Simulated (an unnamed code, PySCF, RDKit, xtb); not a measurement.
# CuSiH2SF+: from the formula to a structure

Only the formula CuSiH2SF+ is given (charge +1, odd number of electrons). Aim: find the structure of lowest free energy at 298.15 K, then its properties.

The funnel: GFN2-xTB relaxations, single points with a density functional, relaxations at B3LYP-D3(BJ)/def2-SVP, harmonic vibrations, and a last energy at a higher level. All values are calculated.

6 further runs of the same task are left out: 1 that didn't finish, 5 set aside as unsound or not needed.

## (1) Possible bonding patterns

A program enumerates the bonding patterns with one Lewis structure each (two rings at most, one unusual centre or charged pair), with their diastereomers. O–O, O–halogen and N–halogen bonds and N–N–N chains are not drawn. That gives 4 candidates.

```tsv
label	SMILES	spin
c164	F[S@+]([SiH2])[Cu]	doublet
c259	F[Si]([SH2+])[Cu]	doublet
c397	F[SH+][SiH][Cu]	doublet
c727	F[SiH][SH+][Cu]	doublet
```

Candidates are built by distance geometry, with a force field where one applies, in up to four conformers (letters a to d). 10 starts with atoms placed at random are added, to find patterns that the rules miss.

## (2) Search with GFN2-xTB

All 18 starts are relaxed the same way. One of them, c365 (atoms placed at random), in full:

start.xyz

```xyz
6
c365
Cu    -1.219400     0.705370     0.939790
F      0.931210     0.894760    -1.389520
S     -0.068580    -0.473100    -1.890590
Si     0.823970    -0.717900     1.412900
H      0.427890    -1.047500    -0.429370
H     -1.336300    -0.771760     1.570610
```

Launch:

```
$ xtb start.xyz --gfn 2 --opt --chrg 1 --uhf 1
```

Output, cut to the lines that bear on the results:

```text
* xtb version 6.7.1
[...]
          :  # basis functions                  36          :
[...]
          :  # electrons                        29          :
[...]
          :  Hamiltonian                  GFN2-xTB          :
[...]
          :  net charge                          1          :
          :  unpaired electrons                  1          :
[...]
   *** convergence criteria satisfied after 17 iterations ***
[...]
   *** GEOMETRY OPTIMIZATION CONVERGED AFTER 30 ITERATIONS ***
[...]
   *** convergence criteria satisfied after 3 iterations ***
[...]
         ::                     SUMMARY                     ::
         :::::::::::::::::::::::::::::::::::::::::::::::::::::
         :: total energy             -14.107750467079 Eh    ::
         :: gradient norm              0.000599020104 Eh/a0 ::
         :: HOMO-LUMO gap              0.432087353233 eV    ::
         ::.................................................::
         :: SCC energy               -14.126472582039 Eh    ::
         :: -> isotropic ES            0.110202831335 Eh    ::
         :: -> anisotropic ES          0.000106969650 Eh    ::
         :: -> anisotropic XC         -0.010156412582 Eh    ::
         :: -> dispersion             -0.004382157193 Eh    ::
         :: repulsion energy           0.018722114960 Eh    ::
         :: add. restraining           0.000000000000 Eh    ::
         :: total charge               0.999999999998 e     ::
         :::::::::::::::::::::::::::::::::::::::::::::::::::::
[...]
        15        0.9998           -0.5185490             -14.1104 (HOMO)
        16        0.0002           -0.5026701             -13.6783 (LUMO)
[...]
     #   Z          covCN         q      C6AA      α(0)
     1  29          2.565     0.245   145.417    27.459
     2   9          0.786    -0.206    11.295     3.970
     3  16          2.503     0.267   130.627    19.236
     4  14          0.849     0.612   211.820    31.628
     5   1          0.921     0.186     1.174     1.694
     6   1          0.920    -0.105     5.726     3.742
[...]
     #   Z sym  total        # sym  WBO       # sym  WBO       # sym  WBO
 ---------------------------------------------------------------------------
     1  29      1.772 --     6      0.709     4      0.652     3      0.400
     2   9      1.157 --     3      1.117
     3  16      2.516 --     2      1.117     5      0.948     1      0.400
     4  14      0.931 --     1      0.652     6      0.242
     5   1      0.965 --     3      0.948
     6   1      0.989 --     1      0.709     4      0.242
 ---------------------------------------------------------------------------
[...]
molecular dipole:
                 x           y           z       tot (Debye)
 q only:        0.438      -0.042       1.161
   full:        0.350      -0.166       0.619       1.856
molecular quadrupole (traceless):
[...]
          | TOTAL ENERGY              -14.107750467079 Eh   |
          | GRADIENT NORM               0.000599020104 Eh/α |
          | HOMO-LUMO GAP               0.432087353233 eV   |
           -------------------------------------------------
[...]
```

## (3) Distinct minima at GFN2-xTB

16 of the 18 relaxations converged; 5 ended on a minimum already found. 11 distinct structures remain:

```tsv
label	start	SMILES after	spin	energy (kcal/mol)	note
c164a	drawn and random	[F][SiH2][S][Cu] ‡	doublet	0.0	bonds changed
c397a	drawn	[F][SiH]([SH])[Cu] ‡	doublet	5.3	bonds changed
c727b	drawn	F[SiH][SH+][Cu]	doublet	13.3	
c259b	drawn	F[Si]([SH2+])[Cu]	doublet	14.4	
c485	random	[F][Cu][SiH][SH] ‡	doublet	15.3	
c960	random	[F][Si][SH][CuH] ‡	doublet	16.8	
c727a	drawn	F[SiH][SH+][Cu]	doublet	18.6	
c066	random	[F][Si].[SH][CuH] ‡	doublet	26.0	fell apart
c321	random	[FH].[S][SiH][Cu] ‡	doublet	37.3	fell apart
c815	random	[FH].[SiH]1[S][Cu]1 ‡	doublet	41.4	fell apart
c365	random	[F][SH][CuH][Si] ‡	doublet	77.0
```

‡ marks the bonded skeleton alone, with all bonds drawn single: no Lewis structure was assigned that passes a check against the bond lengths.

GFN2-xTB has no spin polarisation, so it can't rank spin states and is rough for open shells.

## (4) Single points on the low minima

A choice of the minima (the low ones first, few conformers of a pattern, up to a cap) and the lowest that fell apart get a single point at r2SCAN-D4/def2-SVP on the tight-binding geometry, and one at HF/STO-3G for comparison. The first, c164a:

input.yaml

```yaml
crystal:
  periodic: [false, false, false]
  atoms:
    - {symbol: Cu, position_ang: [-4.022175, 2.190665, 0.084124]}
    - {symbol: F, position_ang: [-1.919655, 2.804553, -2.293198]}
    - {symbol: S, position_ang: [-2.756570, 0.512872, -0.616138]}
    - {symbol: Si, position_ang: [-1.457823, 1.272094, -2.219461]}
    - {symbol: H, position_ang: [-1.903564, 0.587012, -3.413139]}
    - {symbol: H, position_ang: [-0.119022, 1.206924, -1.674776]}
basis:
  gaussian:
    orbitals: def2-SVP
total_charge: 1
magnetization:
  spin_polarized: true
  initial_magnetization: 1
hamiltonian:
  xc: {name: r2SCAN}
  dispersion: d4
scf:
  lower_state_search: off
```

Launch:

```
$ dft run input.yaml --threads 2 --pin off --max-ram 4350MiB --events-out events.jsonl --progress --plain --runs-dir runs
```

Output, cut to the lines that bear on the results:

```text
Warning: RAYON_NUM_THREADS=2 ignored (pool sized by the plan → 2); use --threads N
Functional definition: r2SCAN
  name "r2SCAN"
[...]
1049 factors; their error is unknown
[...]
mean field -66080.09694678 eV, -2428.3987720958 hartree, gradient 2.7e-6 eV, S^2 0.755025; 0 other end points of the search recorded, 0 dependent functions left out
reference -66080.09698960 eV, -2428.3987736693 hartree; 35, 34 occupied and 56, 57 virtual orbitals, 1049 factors
Total energy: -66080.12915764 eV, -2428.3999558229 hartree
Checks for a lower state left out: stability, starts, cluster_reference, orbital_swaps, neighbouring_geometries, increment
```

Run time: 4.2 s. Hardware: 2 threads of Arm Neoverse V1, shared host.

Relative energies in kcal/mol, each column from its lowest structure that stays in one piece:

```tsv
label	SMILES	spin	GFN2-xTB	HF/STO-3G	r2SCAN-D4/def2-SVP
c164a	[F][SiH2][S][Cu] ‡	doublet	0.0	0.0	0.0
c727b	F[SiH][SH+][Cu]	doublet	13.3	12.0	5.3
c727a	F[SiH][SH+][Cu]	doublet	18.6	23.7	11.2
c397a	[F][SiH]([SH])[Cu] ‡	doublet	5.3	43.4	11.9
c259b	F[Si]([SH2+])[Cu]	doublet	14.4	53.5	18.4
c960	[F][Si][SH][CuH] ‡	doublet	16.8	23.5	28.0
c066	[F][Si].[SH][CuH] ‡	doublet	26.0	56.6	45.3
c485	[F][Cu][SiH][SH] ‡	doublet	15.3	47.9	54.0
```

‡ marks the bonded skeleton alone, with all bonds drawn single: no Lewis structure was assigned that passes a check against the bond lengths.

## (5) A second chance for lost patterns

Some ordinary bonding patterns rearranged or fell apart under GFN2-xTB. Their starts are relaxed at r2SCAN-D4/def2-SVP instead (label ending in r). The first, c164ar:

input.yaml

```yaml
crystal:
  periodic: [false, false, false]
  atoms:
    - {symbol: Cu, position_ang: [-4.094355, 0.741843, -0.749070]}
    - {symbol: F, position_ang: [-2.381613, 3.720003, -1.230407]}
    - {symbol: S, position_ang: [-2.099141, 2.174147, -0.709719]}
    - {symbol: Si, position_ang: [-1.013570, 1.106700, -2.233811]}
    - {symbol: H, position_ang: [-1.762839, 1.114994, -3.421499]}
    - {symbol: H, position_ang: [-0.827290, -0.283568, -1.788083]}
basis:
  gaussian:
    orbitals: def2-SVP
total_charge: 1
magnetization:
  spin_polarized: true
  initial_magnetization: 1
hamiltonian:
  xc: r2scan
  dispersion: d4
relax:
  f_tol: 0.01
```

Launch:

```
$ dft run input.yaml --threads 2 --pin off --max-ram 4350MiB --events-out events.jsonl --progress --plain --runs-dir runs
```

Output, cut to the lines that bear on the results:

```text
Warning: RAYON_NUM_THREADS=2 ignored (pool sized by the plan → 2); use --threads N
[...]
Functional definition: r2SCAN
  name "r2SCAN"
[...]
1049 factors; their error is unknown
[...]
mean field -66076.30878954 eV, -2428.2595598850 hartree, gradient 1.5e-5 eV, S^2 0.756386; 1 other end points of the search recorded, 0 dependent functions left out
[...]
reference -66076.30882698 eV, -2428.2595612609 hartree; 35, 34 occupied and 56, 57 virtual orbitals, 1049 factors
relax step   1: F+E_penalty+E_count = -66076.34416555 eV  Δ(F+E_penalty+E_count) = +0.000e0 eV  max|allowed force component| = 1.626e0 eV/Å  Δτ_max = 0.0000 Å  (70 SCF iters, accepted)
[...]
relax step   3: F+E_penalty+E_count = -66076.81077720 eV  Δ(F+E_penalty+E_count) = -3.975e-2 eV  max|allowed force component| = 6.591e-1 eV/Å  Δτ_max = 0.0422 Å  (37 SCF iters, accepted)
[...]
1049 factors; their error is unknown
[...]
mean field -66076.87806107 eV, -2428.2804802275 hartree, gradient 2.7e-5 eV, S^2 0.756313; 1 other end points of the search recorded, 0 dependent functions left out
[...]
reference -66076.87810086 eV, -2428.2804816899 hartree; 35, 34 occupied and 56, 57 virtual orbitals, 1049 factors
Total energy: -66076.91353693 eV, -2428.2817839414 hartree
Atom 0 at    -4.090720     1.099055    -0.895412 Å, force     0.003062     0.001860     0.002223 eV/Å
Atom 1 at    -2.398680     3.499325    -1.185455 Å, force     0.000838    -0.005297     0.000824 eV/Å
Atom 2 at    -2.145602     1.987765    -0.575478 Å, force    -0.007657     0.002927    -0.001569 eV/Å
Atom 3 at    -1.037847     1.127125    -2.291370 Å, force     0.007504    -0.009453    -0.001512 eV/Å
Atom 4 at    -1.934564     1.021598    -3.477681 Å, force     0.000862     0.001306     0.004034 eV/Å
Atom 5 at    -0.571397    -0.160749    -1.707194 Å, force    -0.004608     0.008656    -0.004000 eV/Å
Dipole moment:    -0.382224    -0.723546    -0.180721 e Å
```

It took 84 s on 2 threads of Arm Neoverse V1, shared host.

Energies at r2SCAN-D4/def2-SVP after that relaxation, from the lowest structure of the screen (which was not relaxed at this level):

```tsv
label	SMILES	spin	energy (kcal/mol)
c164ar	F[S@+]([SiH2])[Cu]	doublet	74.2
c397ar	F[SH+][SiH][Cu]	doublet	79.4
```

## (6) Third filter: density-functional geometries

5 candidates are relaxed at B3LYP-D3(BJ)/def2-SVP (chosen among the lowest in one piece). The first, c164a:

input.yaml

```yaml
crystal:
  periodic: [false, false, false]
  atoms:
    - symbol: Cu
      position_ang: [-4.022175, 2.190665, 0.084124]
    - symbol: F
      position_ang: [-1.919655, 2.804553, -2.293198]
    - symbol: S
      position_ang: [-2.756570, 0.512872, -0.616138]
    - symbol: Si
      position_ang: [-1.457823, 1.272094, -2.219461]
    - symbol: H
      position_ang: [-1.903564, 0.587012, -3.413139]
    - symbol: H
      position_ang: [-0.119022, 1.206924, -1.674776]
basis:
  gaussian:
    orbitals: def2-SVP
total_charge: 1
hamiltonian:
  xc: {name: B3LYP}
  dispersion: d3bj
magnetization:
  spin_polarized: true
  initial_magnetization: 1
relax:
  f_tol: 0.003
```

Launch:

```
$ dft run input.yaml --threads 2 --pin off --max-ram 4350MiB --events-out events.jsonl --progress --plain --runs-dir runs
```

Output, cut to the lines that bear on the results:

```text
Warning: RAYON_NUM_THREADS=2 ignored (pool sized by the plan → 2); use --threads N
[...]
Functional definition: B3LYP
  name "B3LYP"
[...]
974 factors; integrals over basis functions are off by at most 3.5e-4 eV
[...]
mean field -66085.23584187 eV, -2428.5876230070 hartree, gradient 1.9e-5 eV, S^2 0.753668; 4 other end points of the search recorded, 0 dependent functions left out
[...]
reference -66085.23614079 eV, -2428.5876339920 hartree; 35, 34 occupied and 56, 57 virtual orbitals, 974 factors
relax step   1: F+E_penalty+E_count = -66085.53912056 eV  Δ(F+E_penalty+E_count) = +0.000e0 eV  max|allowed force component| = 7.819e-1 eV/Å  Δτ_max = 0.0000 Å  (69 SCF iters, accepted)
[...]
relax step   3: F+E_penalty+E_count = -66085.67305549 eV  Δ(F+E_penalty+E_count) = -5.688e-2 eV  max|allowed force component| = 1.548e-1 eV/Å  Δτ_max = 0.1574 Å  (38 SCF iters, accepted)
[...]
975 factors; integrals over basis functions are off by at most 3.5e-4 eV
[...]
mean field -66085.42047130 eV, -2428.5944080133 hartree, gradient 1.3e-5 eV, S^2 0.753826; 5 other end points of the search recorded, 0 dependent functions left out
[...]
reference -66085.42076209 eV, -2428.5944186999 hartree; 35, 34 occupied and 56, 57 virtual orbitals, 975 factors
Total energy: -66085.74063195 eV, -2428.6061737002 hartree
Atom 0 at    -3.668284     2.327683    -0.327943 Å, force     0.000475    -0.001046    -0.000117 eV/Å
Atom 1 at    -2.145136     2.799851    -2.059572 Å, force    -0.000170     0.000057     0.000162 eV/Å
Atom 2 at    -2.764299     0.313628    -0.536971 Å, force    -0.000614     0.001179     0.000217 eV/Å
Atom 3 at    -1.550984     1.252993    -2.117338 Å, force     0.000511    -0.000448    -0.000382 eV/Å
Atom 4 at    -1.908926     0.632648    -3.406644 Å, force    -0.000085     0.000134     0.000074 eV/Å
Atom 5 at    -0.141180     1.247316    -1.684119 Å, force    -0.000117     0.000124     0.000047 eV/Å
Dipole moment:    -0.098177     0.114791     0.059796 e Å
```

Wall time 53 s (2 threads of Arm Neoverse V1, shared host).

Energy change by step (eV): 0.0000, -0.0771, -0.1339, -0.1765, -0.1960, -0.2007, -0.2012, -0.2012, -0.2012, -0.2012.

After the run. Bond lengths: Cu1–S3 2.217 Å, F2–Si4 1.658 Å, S3–Si4 2.203 Å, Si4–H5 1.475 Å, Si4–H6 1.475 Å. Angles: Cu1–S3–Si4 84.5°, F2–Si4–S3 100.1°, F2–Si4–H5 109.6°, F2–Si4–H6 109.6°, S3–Si4–H5 108.3°, S3–Si4–H6 108.3°, H5–Si4–H6 119.2°.

## (7) After refinement

```tsv
label	spin	r2SCAN-D4/def2-SVP (kcal/mol)	B3LYP-D3(BJ)/def2-SVP, relaxed (kcal/mol)	time	note
c164a	doublet	0.0	0.0	53 s	
c397a	doublet	11.9	5.4	82 s	rearranged to [F][SiH]1[SH][Cu]1 ‡
c727b	doublet	5.3	6.8	55 s	
c727a	doublet	11.2	6.8	3.3 min	same minimum as c727b
c259b	doublet	18.4	17.9	95 s
```

‡ marks the bonded skeleton alone, with all bonds drawn single: no Lewis structure was assigned that passes a check against the bond lengths.

c164a: Bond lengths: Cu1–S3 2.217 Å, F2–Si4 1.658 Å, S3–Si4 2.203 Å, Si4–H5 1.475 Å, Si4–H6 1.475 Å. Angles: Cu1–S3–Si4 84.5°, F2–Si4–S3 100.1°, F2–Si4–H5 109.6°, F2–Si4–H6 109.6°, S3–Si4–H5 108.3°, S3–Si4–H6 108.3°, H5–Si4–H6 119.2°.

c397a: Bond lengths: Cu1–S3 2.429 Å, Cu1–Si4 2.322 Å, F2–Si4 1.605 Å, S3–Si4 2.237 Å, S3–H5 1.362 Å, Si4–H6 1.479 Å. Angles: Cu1–S3–Si4 59.5°, S3–Cu1–Si4 56.1°, Cu1–Si4–F2 118.5°, Cu1–Si4–S3 64.3°, F2–Si4–S3 109.6°, Cu1–S3–H5 94.3°, Si4–S3–H5 94.1°, Cu1–Si4–H6 126.1°, F2–Si4–H6 113.0°, S3–Si4–H6 111.9°.

c727b: Bond lengths: Cu1–S3 2.301 Å, F2–Si4 1.662 Å, S3–Si4 2.243 Å, Si4–H5 1.490 Å, S3–H6 1.360 Å. Angles: Cu1–S3–Si4 84.2°, F2–Si4–S3 98.8°, Cu1–S3–H6 98.7°, Si4–S3–H6 97.1°, F2–Si4–H5 107.6°, S3–Si4–H5 107.4°.

c727a: Bond lengths: Cu1–S3 2.301 Å, F2–Si4 1.662 Å, S3–Si4 2.244 Å, Si4–H5 1.490 Å, S3–H6 1.360 Å. Angles: Cu1–S3–Si4 84.2°, F2–Si4–S3 98.7°, Cu1–S3–H6 98.7°, Si4–S3–H6 97.2°, F2–Si4–H5 107.6°, S3–Si4–H5 107.4°.

## (8) Vibrations and thermal terms

The lowest few in one piece go on as finalists (c259b drops out). Harmonic vibrations at B3LYP-D3(BJ)/def2-SVP test each finalist and give the zero-point energy and the thermal terms. The first, c164a:

input.yaml

```yaml
crystal:
  periodic: [false, false, false]
  atoms:
    - {symbol: Cu, position_ang: [-3.668284, 2.327683, -0.327943]}
    - {symbol: F, position_ang: [-2.145136, 2.799851, -2.059572]}
    - {symbol: S, position_ang: [-2.764299, 0.313628, -0.536971]}
    - {symbol: Si, position_ang: [-1.550984, 1.252993, -2.117338]}
    - {symbol: H, position_ang: [-1.908926, 0.632648, -3.406644]}
    - {symbol: H, position_ang: [-0.141180, 1.247316, -1.684119]}
basis:
  gaussian: {orbitals: def2-SVP}
magnetization: {spin_polarized: true, initial_magnetization: 1}
hamiltonian: {xc: {name: B3LYP}, dispersion: d3bj}
total_charge: 1
scf: {lower_state_search: off}
phonons: {}
```

Launch:

```
$ dft run input.yaml --threads 2 --pin off --max-ram 4350MiB --events-out events.jsonl --progress --plain --runs-dir runs
```

Output, cut to the lines that bear on the results:

```text
Warning: RAYON_NUM_THREADS=2 ignored (pool sized by the plan → 2); use --threads N
Functional definition: B3LYP
  name "B3LYP"
[...]
974 factors; integrals over basis functions are off by at most 4.2e-4 eV
[...]
mean field -66085.42046470 eV, -2428.5944077707 hartree, gradient 7.7e-6 eV, S^2 0.753826; 0 other end points of the search recorded, 0 dependent functions left out
[...]
reference -66085.42075563 eV, -2428.5944184623 hartree; 35, 34 occupied and 56, 57 virtual orbitals, 974 factors
[...]
974 factors; integrals over basis functions are off by at most 4.2e-4 eV
mean field -66085.42041440 eV, -2428.5944059223 hartree, gradient 2.5e-6 eV, S^2 0.753827; 0 other end points of the search recorded, 0 dependent functions left out
[...]
reference -66085.42070534 eV, -2428.5944166143 hartree; 35, 34 occupied and 56, 57 virtual orbitals, 974 factors
[...]
reference -66085.42075671 eV, -2428.5944185020 hartree; 35, 34 occupied and 56, 57 virtual orbitals, 974 factors
Total energy: -66085.74062550 eV, -2428.6061734634 hartree
Atom 0 at    -3.668284     2.327683    -0.327943 Å, force     0.000571    -0.001275    -0.000133 eV/Å
Atom 1 at    -2.145136     2.799851    -2.059572 Å, force    -0.000113     0.000002     0.000122 eV/Å
Atom 2 at    -2.764299     0.313628    -0.536971 Å, force    -0.000691     0.001447     0.000200 eV/Å
Atom 3 at    -1.550984     1.252993    -2.117338 Å, force     0.000401    -0.000558    -0.000243 eV/Å
Atom 4 at    -1.908926     0.632648    -3.406644 Å, force    -0.000066     0.000200     0.000046 eV/Å
Atom 5 at    -0.141180     1.247316    -1.684119 Å, force    -0.000101     0.000185     0.000009 eV/Å
Dipole moment:    -0.098176     0.114791     0.059796 e Å
Vibrations: 93.52 107.55 227.87 329.84 444.74 499.00 682.01 800.17 837.61 912.17 2294.21 2330.89 cm⁻¹, zero-point energy 0.592618 eV
Checks for a lower state left out: stability, starts, cluster_reference, orbital_swaps, neighbouring_geometries, increment
```

Run time: 96 s. Hardware: 2 threads of Arm Neoverse V1, shared host.

## (9) Thermal terms of the finalists

At 298.15 K and 1 atm, ideal gas, rigid rotor and harmonic oscillator:

```tsv
label	SMILES	spin	point group	lowest mode (cm⁻¹)	zero-point (kcal/mol)	G − E (kcal/mol)
c164a	[F][SiH2][S][Cu] ‡	doublet	Cs	94	13.7	-6.4
c397a	[F][SiH]1[SH][Cu]1 ‡	doublet	C1	123	13.5	-6.9
c727b	F[SiH][SH+][Cu]	doublet	C1	73	13.3	-7.5
```

Chiral structures get −RT ln 2 for their mirror image.

‡ marks the bonded skeleton alone, with all bonds drawn single: no Lewis structure was assigned that passes a check against the bond lengths.

## (10) Last filter: a higher level

Each finalist gets a single point at CCSD(T)/def2-SVP + MP2/def2-TZVPP - MP2/def2-SVP.

c164a, CCSD(T)/def2-SVP:

input.yaml: that of step 8 with these lines changed.

```diff
@@ -10,7 +10,12 @@
 basis:
-  gaussian: {orbitals: def2-SVP}
-magnetization: {spin_polarized: true, initial_magnetization: 1}
-hamiltonian: {xc: {name: B3LYP}, dispersion: d3bj}
+  gaussian:
+    orbitals: def2-SVP
+magnetization:
+  spin_polarized: true
+  initial_magnetization: 1
+scf:
+  omitted_lower_state_checks: [cluster_reference]
 total_charge: 1
-scf: {lower_state_search: off}
-phonons: {}
+correlation:
+  method: ccsd_t
+  frozen_orbitals: {S: 5, Si: 5, Cu: 5, F: 1, H: 0}
```

Launch:

```
$ dft run input.yaml --threads 2 --pin off --max-ram 4350MiB --events-out events.jsonl --progress --plain --runs-dir runs
```

Output, cut to the lines that bear on the results:

```text
Warning: RAYON_NUM_THREADS=2 ignored (pool sized by the plan → 2); use --threads N
Functional definition: HF
  name "HF"
[...]
904 factors; integrals over basis functions are off by at most 1.2e-3 eV
[...]
mean field -65996.51497008 eV, -2425.3271911061 hartree, gradient 2.6e-6 eV, S^2 0.759288; 5 other end points of the search recorded, 0 dependent functions left out
16 core orbitals not correlated, not the lowest: weight in the atoms' cores, before any rotation towards them, 1.000 or more for the frozen orbitals, at most 0.000 for the correlated occupied ones
reference -65996.51497008 eV, -2425.3271911061 hartree; 19, 18 occupied and 56, 57 virtual orbitals, 904 factors
second order -20.49706953 eV of doubles, -0.00000000 eV of singles
cycle   1  -19.29232598 eV  change     1.2e0 eV  update   1.6e-1
[...]
cycle  16  -20.31881148 eV  change   -5.5e-6 eV  update   2.3e-5
perturbative correction -0.64303837 eV, -0.0236312244 hartree
Total energy: -66017.47681994 eV, -2426.0975248799 hartree
Checks for a lower state left out: cluster_reference
```

Run time: 33 s. Hardware: 2 threads of Arm Neoverse V1, shared host; peak memory 0.66 GiB.

[end of part 1 of 2]
